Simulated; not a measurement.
# Rh2I: one candidate structure, part 3 of 3

Where does Rh2I go from the start given, AlB2 type (P6/mmm, No. 191)?

DFT PBE, scalar-relativistic, plane waves, PAW. The steps go on from the part before.

## 5. The relaxation

The input, input.yaml:

```yaml
crystal:
  lattice:
    - [4.4103253129, 0.0, 0.0]
    - [-2.2051626565, 3.8194537599, 0.0]
    - [0.0, 0.0, 3.3516874294]
  atoms:
    - { symbol: Rh, position: [0.3333333333, 0.6666666667, 0.5] }
    - { symbol: Rh, position: [0.6666666667, 0.3333333333, 0.5] }
    - { symbol: I, position: [0.0, 0.0, 0.0] }
basis:
  ecutwfc: 420
kpoints:
  mp_grid: { grid: [12, 12, 14] }
hamiltonian:
  xc: pbe
scf:
  occupations: { method: gaussian, width: 0.1 }
output:
  forces: true
  stress: true
  eigenvalues: true
relax:
  adjacent_minimum: "off"
  f_tol: 0.01
  max_steps: 80
  cell: { stress_tol: 0.05 }
```

The run is started by

```console
dft run input.yaml --threads 1 --pin off --max-ram 2560MiB --backend cpu --events-out ev --progress --plain --runs-dir out
```

The program printed:

```text
Warning: RAYON_NUM_THREADS=1 ignored (pool sized by the plan → 1); use --threads N
Engine: dft, x86_64-unknown-linux-gnu
Pseudopotentials: kind: paw
Pseudopotential: Rh, paw, valence charge 17, recommended cutoff 420 eV (normal), Rh.paw
Pseudopotential: I, paw, valence charge 17, recommended cutoff 420 eV (normal), I.paw
Functional definition: PBE
  parameter kappa = 0.804
  parameter beta = 0.06672455060314922
  exchange = pbe_x(kappa = kappa, mu = beta*pi^2/3)
  correlation = pbe_c(beta = beta)
Crystal: 3 atoms, lattice volume = 56.459 Å³
Basis set: ecut = 420 eV, 1121 PW (Γ), exchange–correlation on 60×60×48 points (8 copies of the dense FFT grid, shifted against one another)
Bands: 31, of which v1, the nominal top of the filled ones, is band 26 counted from 1 (25 counted from 0)
Symmetry: 24 space group operations
Space group: P6/mmm (ITA 191), of the structure as read, at distance tolerance 3.8e-5 Å
k-points: 152 of 2016
Non-local potential: Rh, projectors of the file, l = 0: 3, l = 1: 2, l = 2: 2, l = 3: 1
Non-local potential: I, projectors of the file, l = 0: 2, l = 1: 2, l = 2: 2, l = 3: 2
PAW form: soft (Blöchl's): semilocal exchange-correlation on the pseudo side does not see the compensation charge
PAW one-centre angular grid: Rh, 590 points (default); XC on 64 Gauss nodes
PAW one-centre angular grid: I, 590 points (default); XC on 64 Gauss nodes
Initial density: superposition of atomic densities (neutral atoms: chi_scale 0, normalization atom), corrected by the library's trained network
Initial wavefunctions: pseudopotential atomic-orbital guess
Functional: x = pbe(κ = 0.804, μ = 0.2195149727645171), c = pbe(β = 0.06672455060314922)
SCF iter   1: F=—  HF=-20316.265786 eV  |F-HF|=—  |Δ(HF+E_count)|=         —  Δρ=4.92e-3  dr2=1.77e-2  ethr=1.77e-3  ⟨swp⟩=6.3  Hψ=20185  notcnv=0
preconditioner: auto → Kerker (q_TF=auto, 2.682 Å⁻¹)  [metal: Δε(μ)=0.004 eV  Ē_g=7.238 eV  σ=0.100 eV  W_gap=0.02  n_scr=20 (ndim 8)  ℏωp=24.7 eV  f_vac=0.000  D(μ)=3.98/eV (n_scr^D=44)]
SCF iter   2: F=—  HF=-20316.266109 eV  |F-HF|=—  |Δ(HF+E_count)|=   3.22e-4  Δρ=2.98e-3  dr2=7.21e-3  ethr=3.47e-5  ⟨swp⟩=1.8  Hψ=6223  notcnv=0
SCF iter   3: F=—  HF=-20316.265671 eV  |F-HF|=—  |Δ(HF+E_count)|=   4.38e-4  Δρ=5.56e-4  dr2=3.19e-4  ethr=1.41e-5  ⟨swp⟩=2.1  Hψ=6027  notcnv=0
SCF iter   4: F=—  HF=-20316.265626 eV  |F-HF|=—  |Δ(HF+E_count)|=   4.51e-5  Δρ=1.93e-4  dr2=1.60e-5  ethr=6.25e-7  ⟨swp⟩=1.9  Hψ=6041  notcnv=0
SCF iter   5: F=—  HF=-20316.265635 eV  |F-HF|=—  |Δ(HF+E_count)|=   9.30e-6  Δρ=5.41e-5  dr2=1.56e-6  ethr=3.14e-8  ⟨swp⟩=2.0  Hψ=5907  notcnv=0
SCF iter   6: F=—  HF=-20316.265635 eV  |F-HF|=—  |Δ(HF+E_count)|=   5.04e-8  Δρ=1.75e-5  dr2=1.53e-7  ethr=3.06e-9  ⟨swp⟩=2.3  Hψ=6705  notcnv=0
SCF iter   7: F=-20316.265635 eV  HF=-20316.265635 eV  |F-HF|=7.35e-9  |Δ(HF+E_count)|=   2.06e-8  Δρ=7.63e-6  dr2=1.54e-8  ethr=1.96e-10  ⟨swp⟩=7.5  Hψ=18959  notcnv=0
SCF 1 converged in 7 iterations: F = -20316.265635 eV  dr2 = 1.54e-8
relax step   1: F+E_penalty+E_count = -20316.26563517 eV  Δ(F+E_penalty+E_count) = +0.000e0 eV  max|allowed force component| = 5.628e-17 eV/Å  Δτ_max = 0.0000 Å  P = +0.222 GPa  Ω = 56.459 Å³  (7 SCF iters, dr2 threshold 1.00e-7 eV, accepted)
Crystal: 3 atoms, lattice volume = 57.012 Å³
Basis set: ecut = 420 eV, 1133 PW (Γ), exchange–correlation on 60×60×48 points (8 copies of the dense FFT grid, shifted against one another)
Initial density: handed on by an earlier stage of this run
Initial wavefunctions: those handed on with the density
iter 1 solved again at ethr=2.35e-6 eV; its pass at ethr=3.10e-3 eV (dr2=1.20e-3 eV) is discarded
SCF iter   1: F=—  HF=-20316.268208 eV  |F-HF|=—  |Δ(HF+E_count)|=         —  Δρ=1.60e-3  dr2=1.23e-3  ethr=2.35e-6  ⟨swp⟩=1.9  Hψ=26452  notcnv=0
preconditioner: auto → Kerker (q_TF=auto, 2.678 Å⁻¹)  [metal: Δε(μ)=0.006 eV  Ē_g=7.193 eV  σ=0.100 eV  W_gap=0.03  n_scr=20 (ndim 8)  ℏωp=24.6 eV  f_vac=0.000  D(μ)=4.32/eV (n_scr^D=46)]
SCF iter   2: F=—  HF=-20316.268008 eV  |F-HF|=—  |Δ(HF+E_count)|=   2.00e-4  Δρ=8.64e-4  dr2=5.17e-4  ethr=2.35e-6  ⟨swp⟩=1.1  Hψ=4726  notcnv=0
SCF iter   3: F=—  HF=-20316.267878 eV  |F-HF|=—  |Δ(HF+E_count)|=   1.30e-4  Δρ=2.05e-4  dr2=4.50e-5  ethr=1.01e-6  ⟨swp⟩=2.1  Hψ=5875  notcnv=0
SCF iter   4: F=—  HF=-20316.267873 eV  |F-HF|=—  |Δ(HF+E_count)|=   5.00e-6  Δρ=7.65e-5  dr2=2.19e-6  ethr=8.81e-8  ⟨swp⟩=2.0  Hψ=6260  notcnv=0
iter 5 did not close the SCF: its close was put off for the readings that it lacked (scf_convergence_deferred on its scf_iter line)
SCF iter   5: F=-20316.267873 eV  HF=-20316.267873 eV  |F-HF|=1.04e-7  |Δ(HF+E_count)|=   7.85e-8  Δρ=2.31e-5  dr2=2.49e-7  ethr=4.30e-9  ⟨swp⟩=2.3  Hψ=6731  notcnv=0
SCF iter   6: F=-20316.267873 eV  HF=-20316.267873 eV  |F-HF|=9.46e-9  |Δ(HF+E_count)|=   6.60e-9  Δρ=6.96e-6  dr2=2.63e-8  ethr=4.89e-10  ⟨swp⟩=3.6  Hψ=19405  notcnv=0
SCF 2 converged in 6 iterations: F = -20316.267873 eV  dr2 = 2.63e-8
relax step   2: F+E_penalty+E_count = -20316.26787302 eV  Δ(F+E_penalty+E_count) = -2.238e-3 eV  max|allowed force component| = 1.187e-16 eV/Å  Δτ_max = 0.0000 Å  P = -0.368 GPa  Ω = 57.012 Å³  energy of the carried Pulay correction = -1.602e-4 eV  (6 SCF iters, dr2 threshold 3.00e-7 eV, accepted)
Crystal: 3 atoms, lattice volume = 56.904 Å³
Basis set: ecut = 420 eV, 1109 PW (Γ), exchange–correlation on 60×60×48 points (8 copies of the dense FFT grid, shifted against one another)
iter 1 solved again at ethr=4.45e-6 eV; its pass at ethr=3.10e-3 eV (dr2=2.27e-3 eV) is discarded
SCF iter   1: F=—  HF=-20316.268135 eV  |F-HF|=—  |Δ(HF+E_count)|=         —  Δρ=2.22e-3  dr2=2.33e-3  ethr=4.45e-6  ⟨swp⟩=1.6  Hψ=26780  notcnv=0
preconditioner: auto → Kerker (q_TF=auto, 2.679 Å⁻¹)  [metal: Δε(μ)=0.012 eV  Ē_g=7.228 eV  σ=0.100 eV  W_gap=0.07  n_scr=20 (ndim 8)  ℏωp=24.6 eV  f_vac=0.000  D(μ)=4.37/eV (n_scr^D=46)]
SCF iter   2: F=—  HF=-20316.267861 eV  |F-HF|=—  |Δ(HF+E_count)|=   2.74e-4  Δρ=1.21e-3  dr2=8.77e-4  ethr=4.45e-6  ⟨swp⟩=1.0  Hψ=4713  notcnv=0
SCF iter   3: F=—  HF=-20316.267688 eV  |F-HF|=—  |Δ(HF+E_count)|=   1.73e-4  Δρ=2.83e-4  dr2=8.11e-5  ethr=1.72e-6  ⟨swp⟩=2.5  Hψ=6389  notcnv=0
SCF iter   4: F=—  HF=-20316.267681 eV  |F-HF|=—  |Δ(HF+E_count)|=   7.27e-6  Δρ=8.69e-5  dr2=3.20e-6  ethr=1.59e-7  ⟨swp⟩=2.0  Hψ=6319  notcnv=0
iter 5 did not close the SCF: its close was put off for the readings that it lacked (scf_convergence_deferred on its scf_iter line)
SCF iter   5: F=-20316.267681 eV  HF=-20316.267681 eV  |F-HF|=2.30e-8  |Δ(HF+E_count)|=   2.43e-7  Δρ=2.09e-5  dr2=2.09e-7  ethr=6.27e-9  ⟨swp⟩=2.1  Hψ=6732  notcnv=0
SCF iter   6: F=-20316.267681 eV  HF=-20316.267681 eV  |F-HF|=8.85e-9  |Δ(HF+E_count)|=   1.87e-8  Δρ=6.47e-6  dr2=2.36e-8  ethr=4.11e-10  ⟨swp⟩=4.2  Hψ=20702  notcnv=0
SCF 3 converged in 6 iterations: F = -20316.267681 eV  dr2 = 2.36e-8
relax step   3: F+E_penalty+E_count = -20316.26768110 eV  Δ(F+E_penalty+E_count) = +1.919e-4 eV  max|allowed force component| = 2.043e-17 eV/Å  Δτ_max = 0.0000 Å  P = +0.884 GPa  Ω = 56.904 Å³  energy of the carried Pulay correction = -6.122e-6 eV  (6 SCF iters, dr2 threshold 3.00e-7 eV, rejected (line search))
Crystal: 3 atoms, lattice volume = 57.058 Å³
iter 1 solved again at ethr=1.69e-6 eV; its pass at ethr=3.10e-3 eV (dr2=8.61e-4 eV) is discarded
SCF iter   1: F=—  HF=-20316.269070 eV  |F-HF|=—  |Δ(HF+E_count)|=         —  Δρ=1.19e-3  dr2=7.10e-4  ethr=1.69e-6  ⟨swp⟩=2.0  Hψ=26503  notcnv=0
preconditioner: auto → Kerker (q_TF=auto, 2.678 Å⁻¹)  [metal: Δε(μ)=0.009 eV  Ē_g=7.190 eV  σ=0.100 eV  W_gap=0.05  n_scr=20 (ndim 8)  ℏωp=24.6 eV  f_vac=0.000  D(μ)=4.34/eV (n_scr^D=46)]
SCF iter   2: F=—  HF=-20316.268991 eV  |F-HF|=—  |Δ(HF+E_count)|=   7.86e-5  Δρ=6.59e-4  dr2=2.72e-4  ethr=1.39e-6  ⟨swp⟩=1.0  Hψ=4712  notcnv=0
SCF iter   3: F=—  HF=-20316.268939 eV  |F-HF|=—  |Δ(HF+E_count)|=   5.16e-5  Δρ=1.52e-4  dr2=2.04e-5  ethr=5.33e-7  ⟨swp⟩=2.5  Hψ=6116  notcnv=0
SCF iter   4: F=—  HF=-20316.268946 eV  |F-HF|=—  |Δ(HF+E_count)|=   6.21e-6  Δρ=4.31e-5  dr2=1.01e-6  ethr=4.00e-8  ⟨swp⟩=2.3  Hψ=6774  notcnv=0
SCF iter   5: F=—  HF=-20316.268946 eV  |F-HF|=—  |Δ(HF+E_count)|=   6.89e-7  Δρ=9.99e-6  dr2=5.83e-8  ethr=1.97e-9  ⟨swp⟩=2.0  Hψ=6514  notcnv=0
SCF iter   6: F=—  HF=-20316.268946 eV  |F-HF|=—  |Δ(HF+E_count)|=   6.14e-9  Δρ=3.20e-6  dr2=8.18e-9  ethr=1.14e-10  ⟨swp⟩=2.2  Hψ=6976  notcnv=0
SCF iter   7: F=—  HF=-20316.268946 eV  |F-HF|=—  |Δ(HF+E_count)|=  4.95e-10  Δρ=6.50e-7  dr2=2.57e-10  ethr=1.60e-11  ⟨swp⟩=2.0  Hψ=8013  notcnv=0
SCF iter   8: F=-20316.268946 eV  HF=-20316.268946 eV  |F-HF|=0.00e0  |Δ(HF+E_count)|=  9.82e-11  Δρ=2.17e-7  dr2=1.85e-11  ethr=1.00e-12  ⟨swp⟩=7.3  Hψ=24965  notcnv=0
SCF 4 converged in 8 iterations: F = -20316.268946 eV  dr2 = 1.85e-11
relax step   4: F+E_penalty+E_count = -20316.26894624 eV  Δ(F+E_penalty+E_count) = -1.073e-3 eV  max|allowed force component| = 5.551e-17 eV/Å  Δτ_max = 0.0000 Å  P = -0.005 GPa  Ω = 57.058 Å³  energy of the carried Pulay correction = -1.281e-4 eV  (8 SCF iters, accepted)
Crystal: 3 atoms, lattice volume = 57.131 Å³
iter 1 solved again at ethr=1.48e-7 eV; its pass at ethr=3.10e-3 eV (dr2=7.54e-5 eV) is discarded
SCF iter   1: F=—  HF=-20316.269017 eV  |F-HF|=—  |Δ(HF+E_count)|=         —  Δρ=3.98e-4  dr2=6.78e-5  ethr=1.48e-7  ⟨swp⟩=3.0  Hψ=23879  notcnv=0
preconditioner: auto → Kerker (q_TF=auto, 2.677 Å⁻¹)  [metal: Δε(μ)=0.003 eV  Ē_g=7.191 eV  σ=0.100 eV  W_gap=0.02  n_scr=20 (ndim 8)  ℏωp=24.6 eV  f_vac=0.000  D(μ)=4.38/eV (n_scr^D=46)]
SCF iter   2: F=—  HF=-20316.269017 eV  |F-HF|=—  |Δ(HF+E_count)|=   4.87e-8  Δρ=2.15e-4  dr2=2.81e-5  ethr=1.33e-7  ⟨swp⟩=1.0  Hψ=4712  notcnv=0
SCF iter   3: F=—  HF=-20316.269009 eV  |F-HF|=—  |Δ(HF+E_count)|=   7.45e-6  Δρ=5.04e-5  dr2=2.63e-6  ethr=5.52e-8  ⟨swp⟩=2.2  Hψ=5888  notcnv=0
SCF iter   4: F=—  HF=-20316.269006 eV  |F-HF|=—  |Δ(HF+E_count)|=   2.77e-6  Δρ=1.77e-5  dr2=1.30e-7  ethr=5.16e-9  ⟨swp⟩=2.0  Hψ=6257  notcnv=0
iter 5 did not close the SCF: its close was put off for the readings that it lacked (scf_convergence_deferred on its scf_iter line)
SCF iter   5: F=-20316.269006 eV  HF=-20316.269006 eV  |F-HF|=3.60e-9  |Δ(HF+E_count)|=   6.45e-9  Δρ=4.16e-6  dr2=9.13e-9  ethr=2.55e-10  ⟨swp⟩=2.2  Hψ=7982  notcnv=0
SCF iter   6: F=-20316.269006 eV  HF=-20316.269006 eV  |F-HF|=2.76e-10  |Δ(HF+E_count)|=  6.00e-10  Δρ=1.43e-6  dr2=9.62e-10  ethr=1.79e-11  ⟨swp⟩=3.7  Hψ=20137  notcnv=0
SCF 5 converged in 6 iterations: F = -20316.269006 eV  dr2 = 9.62e-10
relax step   5: F+E_penalty+E_count = -20316.26900639 eV  Δ(F+E_penalty+E_count) = -6.015e-5 eV  max|allowed force component| = 4.626e-17 eV/Å  Δτ_max = 0.0000 Å  P = +0.019 GPa  Ω = 57.131 Å³  energy of the carried Pulay correction = -1.387e-4 eV  (6 SCF iters, dr2 threshold 1.96e-8 eV, accepted)
Initial wavefunctions: pseudopotential atomic-orbital guess (no wavefunctions were taken with the density)
iter 1 solved again at ethr=1.86e-7 eV; its pass at ethr=3.10e-3 eV (dr2=9.49e-5 eV) is discarded
SCF iter   1: F=—  HF=-20316.268778 eV  |F-HF|=—  |Δ(HF+E_count)|=         —  Δρ=3.71e-4  dr2=1.70e-6  ethr=1.86e-7  ⟨swp⟩=3.2  Hψ=31105  notcnv=0
preconditioner: auto → Kerker (q_TF=auto, 2.677 Å⁻¹)  [metal: Δε(μ)=0.005 eV  Ē_g=7.191 eV  σ=0.100 eV  W_gap=0.03  n_scr=20 (ndim 8)  ℏωp=24.6 eV  f_vac=0.000  D(μ)=4.37/eV (n_scr^D=46)]
SCF iter   2: F=—  HF=-20316.269049 eV  |F-HF|=—  |Δ(HF+E_count)|=   2.71e-4  Δρ=1.89e-4  dr2=4.35e-7  ethr=3.32e-9  ⟨swp⟩=2.0  Hψ=6166  notcnv=0
SCF iter   3: F=—  HF=-20316.269144 eV  |F-HF|=—  |Δ(HF+E_count)|=   9.42e-5  Δρ=1.87e-6  dr2=3.58e-10  ethr=8.53e-10  ⟨swp⟩=2.0  Hψ=6205  notcnv=0
SCF iter   4: F=—  HF=-20316.269144 eV  |F-HF|=—  |Δ(HF+E_count)|=   4.32e-9  Δρ=5.33e-7  dr2=5.08e-11  ethr=1.00e-12  ⟨swp⟩=2.1  Hψ=8627  notcnv=0
iter 5 did not close the SCF: its close was put off for the readings that it lacked (scf_convergence_deferred on its scf_iter line)
SCF iter   5: F=-20316.269144 eV  HF=-20316.269144 eV  |F-HF|=3.64e-12  |Δ(HF+E_count)|=  1.02e-10  Δρ=1.09e-7  dr2=2.87e-12  ethr=1.00e-12  ⟨swp⟩=1.3  Hψ=4764  notcnv=0
iter 6 did not close the SCF: its close was put off for the readings that it lacked (scf_convergence_deferred on its scf_iter line)
SCF iter   6: F=-20316.269144 eV  HF=-20316.269144 eV  |F-HF|=3.64e-12  |Δ(HF+E_count)|=  3.64e-12  Δρ=2.48e-8  dr2=2.78e-13  ethr=1.00e-12  ⟨swp⟩=1.0  Hψ=4712  notcnv=0
iter 7 did not close the SCF: its close was put off for the readings that it lacked (scf_convergence_deferred on its scf_iter line)
SCF iter   7: F=-20316.269144 eV  HF=-20316.269144 eV  |F-HF|=3.64e-12  |Δ(HF+E_count)|=  3.64e-12  Δρ=5.85e-9  dr2=1.89e-14  ethr=1.00e-12  ⟨swp⟩=1.0  Hψ=4712  notcnv=0
iter 8 did not close the SCF: its close was put off for the readings that it lacked (scf_convergence_deferred on its scf_iter line)
SCF iter   8: F=-20316.269144 eV  HF=-20316.269144 eV  |F-HF|=0.00e0  |Δ(HF+E_count)|=  3.64e-12  Δρ=1.95e-9  dr2=2.29e-15  ethr=1.00e-12  ⟨swp⟩=1.0  Hψ=4712  notcnv=0
SCF iter   9: F=-20316.269144 eV  HF=-20316.269144 eV  |F-HF|=3.64e-12  |Δ(HF+E_count)|=    0.00e0  Δρ=5.63e-10  dr2=1.66e-16  ethr=1.00e-12  ⟨swp⟩=3.1  Hψ=14706  notcnv=0
SCF 6 converged in 9 iterations: F = -20316.269144 eV  dr2 = 1.66e-16
relax step   6: F+E_penalty+E_count = -20316.26914356 eV  Δ(F+E_penalty+E_count) = -1.372e-4 eV  max|allowed force component| = 4.934e-17 eV/Å  Δτ_max = 0.0000 Å  P = +0.023 GPa  Ω = 57.131 Å³  stress off target by 2.50e-2 GPa  SCF on the basis re-selected at this cell (its energy is not comparable with the rows above)  (9 SCF iters)
basis re-selected at this cell: Δ(F+E_penalty+E_count) = -1.372e-4 eV, ΔP = +0.004 GPa vs the last step (what re-selecting the basis moved, of the pressure what is left beyond the Pulay correction that the steps carried, after the strain that the cell walked since its last selection, with what the two solves' SCF thresholds leave and, on support functions, any second-order correction that the steps lacked; it is no measure of the basis error at this ecutwfc). This SCF's stress stands 2.50e-2 GPa from its target on what of the cell is left free (relax.cell.stress_tol is 5.00e-2 GPa) and its largest allowed force component is 4.93e-17 eV/Å (relax.f_tol is 1.00e-2 eV/Å): within both
SCF converged after 9 iterations
Free energy (F): -20316.269144 eV
Harris-Foulkes:  -20316.269144 eV  (|F-HF|=3.64e-12)
Internal energy: -20316.247300 eV  (E = F + TS)
E sigma→0 (E₀):  -20316.258222 eV
Entropy (-TS):   -0.021844 eV (-7.281 meV/atom)
Fermi energy:    16.664751 eV
--- Per-component energies (eV) ---
  E_band       = -575.849404
  E_kinetic    = 1340.769666
  E_local      = -5202.661974  (includes V_loc(G=0)·N_el)
  E_nonlocal   = 625.031857
  E_hartree    = 2153.152629
  E_xc         = -570.985394
  E_vxc        = -684.483783  (∫ρ·V_xc dr)
  E_paw        = -11991.756268  (= ΣΔE_a)
  E_vpaw       = -960.812144  (= ΣTr[D̂ρ^β])
  E_aug_tail   = 0.001716  (compensation charges beyond the density's cutoff)
  E_ewald      = -6669.799531
  E_smearing   = -0.021844  (= −TS)
  E_closure    = -0.000000  (closes the sum)
  Σ components = -20316.269144   (vs F -20316.269144, Δ=0.00e0)
--- Forces (eV/Å), atoms counted from 1 ---
  atom   1  Rh    -0.00000000     0.00000000    -0.00000000
  atom   2  Rh     0.00000000    -0.00000000     0.00000000
  atom   3  I      0.00000000     0.00000000     0.00000000
  max |Σ_I F_I| component: 1.16e-17 eV/Å
--- Stress (GPa, compression-positive) ---
        0.021552      -0.000000       0.000000
       -0.000000       0.021552       0.000000
        0.000000       0.000000       0.025049
  P = ⅓ Tr σ = 0.0227 GPa (0.227 kbar)
--- Band table (eV; the first three rows and the last of 152) ---
  k-point 0: bands = ["-61.3668", "-61.2448", "-30.2594", "-30.2594", "-30.2405", "-30.2324", "-30.2324", "-29.6234", "-29.6234", "-29.1552", "-29.1552", "-29.0089", "-28.8962", "1.4293", "11.2912", "11.2912", "12.9991", "14.1860", "14.1860", "14.4058", "14.4058", "14.6535", "15.1156", "15.2646", "16.0910", "16.0910", "17.0359", "17.0359", "20.5655", "20.5655", "23.0797"]
  k-point 1: bands = ["-61.3668", "-61.2447", "-30.2593", "-30.2593", "-30.2399", "-30.2327", "-30.2327", "-29.6234", "-29.6234", "-29.1550", "-29.1550", "-29.0103", "-28.8974", "1.4750", "11.3311", "11.3311", "12.7764", "14.1527", "14.1527", "14.3279", "14.3853", "14.3853", "15.3330", "15.5465", "15.9542", "15.9542", "17.1244", "17.1244", "20.7015", "20.7015", "23.4146"]
  k-point 2: bands = ["-61.3666", "-61.2446", "-30.2589", "-30.2589", "-30.2382", "-30.2333", "-30.2333", "-29.6234", "-29.6234", "-29.1545", "-29.1545", "-29.0142", "-28.9005", "1.6083", "11.4488", "11.4488", "12.0732", "14.0385", "14.0385", "14.2464", "14.3571", "14.3571", "15.5315", "15.6388", "15.6388", "16.0467", "17.2979", "17.2979", "21.0891", "21.0891", "24.3128"]
  k-point 151: bands = ["-61.3049", "-61.3049", "-30.2569", "-30.2569", "-30.2373", "-30.2373", "-30.2282", "-29.6800", "-29.3879", "-29.3879", "-29.0952", "-28.9774", "-28.9774", "2.7727", "9.5157", "11.0834", "11.0834", "13.5280", "13.5280", "13.7893", "14.0222", "15.9968", "15.9968", "16.4099", "16.7632", "16.7632", "17.5777", "17.7118", "17.7118", "21.9762", "21.9762"]
--- Relaxed structure (5 steps of the walk, 4 accepted, 1 SCFs on fresh bases) ---
  F+E_penalty+E_count = -20316.26914356 eV   max|allowed force component| = 4.934e-17 eV/Å   (the final SCF, on the basis selected at the relaxed cell)
  cell:  # Å, volume = 57.1306 Å³
    - [4.385002953400858, 2.870185202518833e-11, 1.4582147135417257e-18]
    - [-2.1925014767252855, 3.7975239533005833, -7.29107356779128e-19]
    - [1.1081903437971412e-18, 6.7305753426220105e-34, 3.4308216524838016]
  atoms:
    - { symbol: Rh, position: [0.33333333333333337, 0.6666666666666667, 0.5] }
    - { symbol: Rh, position: [0.6666666666666666, 0.3333333333333333, 0.5] }
    - { symbol: I, position: [-5.477302772085892e-35, 1.4181813183914054e-35, 0.0] }
```

It took 67 s on 1 thread of Intel Xeon Platinum 8375C at 2.90GHz (Ice Lake), shared host; peak memory 0.54 GiB.

Relaxation path:

| step | energy from step 1 (eV/cell) | largest force component (eV/Å) | pressure (GPa) | volume (Å³) |
| --- | --- | --- | --- | --- |
| 1 | 0.0000 | 0.0000 | 0.22 | 56.46 |
| 2 | -0.0022 | 0.0000 | -0.37 | 57.01 |
| 3 | -0.0020 | 0.0000 | 0.88 | 56.90 |
| 4 | -0.0033 | 0.0000 | -0.01 | 57.06 |
| 5 | -0.0034 | 0.0000 | 0.02 | 57.13 |
| 6 | -0.0035 | 0.0000 | 0.02 | 57.13 |

Step 1 is the start. Step 6 repeats the geometry before it on a plane-wave basis chosen anew for that cell, so its energy need not be comparable with the rows above. Step 3 was tried and not accepted.

|  | before | after | change |
| --- | --- | --- | --- |
| a (Å) | 4.410 | 4.385 | -0.6 % |
| b (Å) | 4.410 | 4.385 | -0.6 % |
| c (Å) | 3.352 | 3.431 | +2.4 % |
| volume (Å³/atom) | 18.82 | 19.04 | +1.2 % |
| shortest distance (Å) | 2.546 | 2.532 | -0.6 % |
| space group (0.01 Å) | P6/mmm | P6/mmm | same |

Forces and stress were held to the start's 24 operations: a distortion of lower symmetry was not tested.

## 6. Changing settings: occupations.method methfessel_paxton, occupations.width 0.2, preconditioner none

Edit input.yaml of step 5 so:

```diff
@@ -16,7 +16,8 @@
 scf:
-  occupations: { method: gaussian, width: 0.1 }
+  occupations: { method: methfessel_paxton, width: 0.2 }
+  mixing: { preconditioner: none }
 output:
   forces: true
+  eigenvalues: true
   stress: true
-  eigenvalues: true
 relax:
```

The run is started by

```console
dft run input.yaml --threads 1 --pin off --max-ram 2560MiB --backend cpu --events-out ev --progress --plain --runs-dir out
```

The program printed (excerpt; [...] marks lines left out):

```text
Warning: RAYON_NUM_THREADS=1 ignored (pool sized by the plan → 1); use --threads N
[...]
[... 4 set-up lines as earlier in the session ...]
[...]
Crystal: 3 atoms, lattice volume = 56.459 Å³
[...]
  cell:  # Å, volume = 57.0580 Å³
    - [4.385888137155719, 2.8707646016682806e-11, 1.334781804991504e-18]
    - [-2.1929440686027215, 3.798290544919308, -6.673909025033205e-19]
    - [1.0143858058975607e-18, -2.0191726027866032e-33, 3.425079447921629]
  atoms:
    - { symbol: Rh, position: [0.33333333333333337, 0.6666666666666667, 0.5000000000000001] }
    - { symbol: Rh, position: [0.6666666666666666, 0.33333333333333337, 0.5000000000000001] }
    - { symbol: I, position: [-1.044971253497017e-34, 2.4511775873505983e-35, 9.273015376718553e-69] }
```

Run time: 61 s. Hardware: 1 thread of Intel Xeon Platinum 8375C at 2.90GHz (Ice Lake), shared host; peak memory 0.54 GiB.

```
    run     ending        energy change  pressure (GPa)  gap (eV)  force (eV/Å)  cycles  time
 step 5  converged                    0             0.0      0.00          0.00       -  67 s
variant  converged  +0.4 meV/atom (σ→0)             0.0      0.00          0.00      37  61 s
```

Changing the smearing and mixing moves the energy by +0.4 meV/atom (σ→0 values), and the final volume goes from 57.13 to 57.06 Å³.

## 7. Results

What follows sums up all 3 parts. Changes of volume or cell count from the first structure of part 1.

Formation energies count from the elements, computed with the same settings in runs not shown here.

| quantity | value |
| --- | --- |
| cell | a = 4.385 Å, b = 4.385 Å, c = 3.431 Å, α = 90.00°, β = 90.00°, γ = 120.00° |
| space group | P6/mmm (No. 191) |
| volume | 19.04 Å³/atom |
| gap on the mesh | none (metal) |
| formation energy from the elements | +0.809 eV/atom |

The space group stayed P6/mmm, and from the first guess the volume went from 21.31 to 19.04 Å³/atom. The formation energy of +0.81 eV/atom is positive, so the elements lie lower than this structure; another structure of the compound can lie lower. Spin-orbit coupling is left out for I. A spin-polarised run here lost its starting moments, which speaks against magnetism, though one start doesn't rule it out.
